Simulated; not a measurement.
# RhCl2: one candidate structure, part 2 of 4

Where does RhCl2 go from the start given, beta-cristobalite type (Fd-3m, No. 227)?

DFT PBE, scalar-relativistic, plane waves, PAW. Earlier steps stand in the parts before.

## 4. Relaxing cell and atoms

Input file input.yaml:

```yaml
crystal:
  lattice:
    - [0.0, 5.2897825039, 5.2897825039]
    - [5.2897825039, 0.0, 5.2897825039]
    - [5.2897825039, 5.2897825039, 0.0]
  atoms:
    - { symbol: Rh, position: [0.0, 0.0, 0.0] }
    - { symbol: Rh, position: [0.25, 0.25, 0.25] }
    - { symbol: Cl, position: [0.125, 0.125, 0.125] }
    - { symbol: Cl, position: [0.625, 0.125, 0.125] }
    - { symbol: Cl, position: [0.125, 0.125, 0.625] }
    - { symbol: Cl, position: [0.125, 0.625, 0.125] }
basis:
  ecutwfc: 420
kpoints:
  mp_grid: { grid: [6, 6, 6] }
hamiltonian:
  xc: pbe
scf:
  occupations: { method: gaussian, width: 0.1 }
output:
  forces: true
  stress: true
  eigenvalues: true
relax:
  adjacent_minimum: "off"
  f_tol: 0.01
  max_steps: 80
  cell: { stress_tol: 0.05 }
```

Started as:

```bash
> dft run input.yaml --threads 1 --pin off --max-ram 2560MiB --backend cpu --events-out ev --progress --plain --runs-dir out
```

What it wrote (excerpt; [...] marks lines left out):

```text
Warning: RAYON_NUM_THREADS=1 ignored (pool sized by the plan → 1); use --threads N
[...]
Pseudopotentials: kind: paw
Pseudopotential: Rh, paw, valence charge 17, recommended cutoff 420 eV (normal), Rh.paw
Pseudopotential: Cl, paw, valence charge 7, recommended cutoff 420 eV (normal), Cl.paw
Functional definition: PBE
[...]
Crystal: 6 atoms, lattice volume = 296.035 Å³
[...]
  cell:  # Å, volume = 296.0353 Å³
    - [0.0, 5.2897825039, 5.2897825039]
    - [5.2897825039, 0.0, 5.2897825039]
    - [5.2897825039, 5.2897825039, 0.0]
  atoms:
    - { symbol: Rh, position: [0.0, 0.0, 0.0] }
    - { symbol: Rh, position: [0.24999999999999997, 0.24999999999999997, 0.24999999999999997] }
    - { symbol: Cl, position: [0.12499999999999999, 0.12499999999999999, 0.12499999999999999] }
    - { symbol: Cl, position: [0.625, 0.125, 0.125] }
    - { symbol: Cl, position: [0.12499999999999999, 0.12499999999999999, 0.625] }
    - { symbol: Cl, position: [0.125, 0.625, 0.125] }
```

Run time: 20 s. Hardware: 1 thread of Arm Neoverse V2, shared host; peak memory 0.55 GiB.

Relaxation path:

| step | energy from step 1 (eV/cell) | largest force component (eV/Å) | pressure (GPa) | volume (Å³) |
| --- | --- | --- | --- | --- |
| 1 | 0.0000 | 0.0000 | 0.03 | 296.04 |
| 2 | 0.0000 | 0.0000 | 0.03 | 296.04 |

Step 1 is the start. Step 2 repeats the geometry before it on a plane-wave basis chosen anew for that cell, so its energy need not be comparable with the rows above.

Lengths and angles in the start's conventional setting:

|  | before | after | change |
| --- | --- | --- | --- |
| a (Å) | 10.580 | 10.580 | 0.0 % |
| b (Å) | 10.580 | 10.580 | 0.0 % |
| c (Å) | 10.580 | 10.580 | 0.0 % |
| volume (Å³/atom) | 49.34 | 49.34 | 0.0 % |
| shortest distance (Å) | 2.291 | 2.291 | 0.0 % |
| space group (0.01 Å) | Fd-3m | Fd-3m | same |

Forces and stress were held to the start's 48 operations: a distortion of lower symmetry was not tested.

## 5. Stability test: the unmoved cell on a coarse mesh

input.yaml: that of step 4 with these lines changed.

```diff
@@ -15,3 +15,3 @@
 kpoints:
-  mp_grid: { grid: [6, 6, 6] }
+  mp_grid: { grid: [4, 4, 4] }
 hamiltonian:
@@ -24,6 +24 @@
   eigenvalues: true
-relax:
-  adjacent_minimum: "off"
-  f_tol: 0.01
-  max_steps: 80
-  cell: { stress_tol: 0.05 }
```

Started as:

```bash
> dft run input.yaml --threads 1 --pin off --max-ram 2560MiB --backend cpu --events-out ev --progress --plain --runs-dir out
```

What it wrote (excerpt; [...] marks lines left out):

```text
[...]
SCF converged after 7 iterations
Free energy (F): -17124.402142 eV
[...]
E sigma→0 (E₀):  -17124.377307 eV
Entropy (-TS):   -0.049669 eV (-8.278 meV/atom)
Fermi energy:    -0.125158 eV
[...]
--- Forces (eV/Å), atoms counted from 1 ---
  atom   1  Rh     0.00000000    -0.00000000     0.00000000
  atom   2  Rh    -0.00000000     0.00000000     0.00000000
  atom   3  Cl    -0.00000000     0.00000000    -0.00000000
  atom   4  Cl    -0.00000000    -0.00000000     0.00000000
  atom   5  Cl    -0.00000000     0.00000000     0.00000000
  atom   6  Cl    -0.00000000     0.00000000     0.00000000
[...]
--- Stress (GPa, compression-positive) ---
        0.047626      -0.000000       0.000000
       -0.000000       0.047626       0.000000
        0.000000      -0.000000       0.047626
  P = ⅓ Tr σ = 0.0476 GPa (0.476 kbar)
--- Band table (eV; the first three rows and the last of 8) ---
[...]
```

Wall time 4.5 s (1 thread of Arm Neoverse V2, shared host); peak memory 0.48 GiB.

(Part 2 of 4 ends here.)
